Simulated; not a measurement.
**Na: short molecular dynamics**

Method: DFT PBE, scalar-relativistic, plane waves, PAW.

### 1 The system as given

The structure is tetragonal, space group I4/mmm (No. 139). Conventional cell: a = 3.777 Å, b = 3.777 Å, c = 5.275 Å, α = 90.00°, β = 90.00°, γ = 90.00°. Na (site symmetry 4/mmm) has 12 Na at 3.75 to 3.78 Å as nearest neighbours.

Coordinates:

```
Na
1.0
    -7.55316    0.00000    5.27455
     7.55316    0.00000    5.27455
     0.00000    7.55316   -5.27455
Na
16
Cartesian
  0.0000 0.0000 0.0000
  -5.6649 1.8883 2.6373
  -3.7766 3.7766 0.0000
  -1.8883 5.6649 -2.6373
  -3.7766 0.0000 5.2746
  -1.8883 1.8883 2.6373
  0.0000 3.7766 0.0000
  1.8883 5.6649 -2.6373
  0.0000 0.0000 5.2746
  1.8883 1.8883 2.6373
  3.7766 3.7766 0.0000
  3.7766 0.0000 5.2746
  5.6649 1.8883 2.6373
  -1.8883 5.6649 2.6373
  0.0000 3.7766 5.2746
  1.8883 5.6649 2.6373
```

It goes back to a database entry, which need not be the stable form.

The cell is taken as given, not relaxed at this level.

### 2 The perfect supercell on the trajectory's mesh

File input.yaml:

```yaml
crystal:
  lattice:
    - [-7.55316432, 0.0, 5.27455336]
    - [7.55316432, 0.0, 5.27455336]
    - [0.0, 7.55316432, -5.27455336]
  atoms:
    - { symbol: Na, position: [0.0, 0.0, 0.0] }
    - { symbol: Na, position: [0.75, 0.0, 0.25] }
    - { symbol: Na, position: [0.5, 0.0, 0.5] }
    - { symbol: Na, position: [0.25, 0.0, 0.75] }
    - { symbol: Na, position: [0.75, 0.25, 0.0] }
    - { symbol: Na, position: [0.5, 0.25, 0.25] }
    - { symbol: Na, position: [0.25, 0.25, 0.5] }
    - { symbol: Na, position: [0.0, 0.25, 0.75] }
    - { symbol: Na, position: [0.5, 0.5, 0.0] }
    - { symbol: Na, position: [0.25, 0.5, 0.25] }
    - { symbol: Na, position: [0.0, 0.5, 0.5] }
    - { symbol: Na, position: [0.25, 0.75, 0.0] }
    - { symbol: Na, position: [0.0, 0.75, 0.25] }
    - { symbol: Na, position: [0.75, 0.5, 0.75] }
    - { symbol: Na, position: [0.75, 0.75, 0.5] }
    - { symbol: Na, position: [0.5, 0.75, 0.75] }
  symmetry: { detect: false }
basis:
  ecutwfc: 420
kpoints:
  mp_grid: { grid: [2, 2, 2], shift: [0.5, 0.5, 0.5] }
hamiltonian:
  xc: pbe
scf:
  occupations: { method: gaussian, width: 0.1 }
output:
  forces: true
  stress: true
  eigenvalues: true
```

Command:

```sh
> dft run input.yaml --threads 4 --pin off --max-ram 5120MiB --backend cpu --events-out ev --progress --plain --runs-dir out
```

**Question.** How long does this run take on 4 threads of an x86-64 CPU, shared host, and how much memory does it need?

About 3.1 s, with a peak of 1.2 GiB.
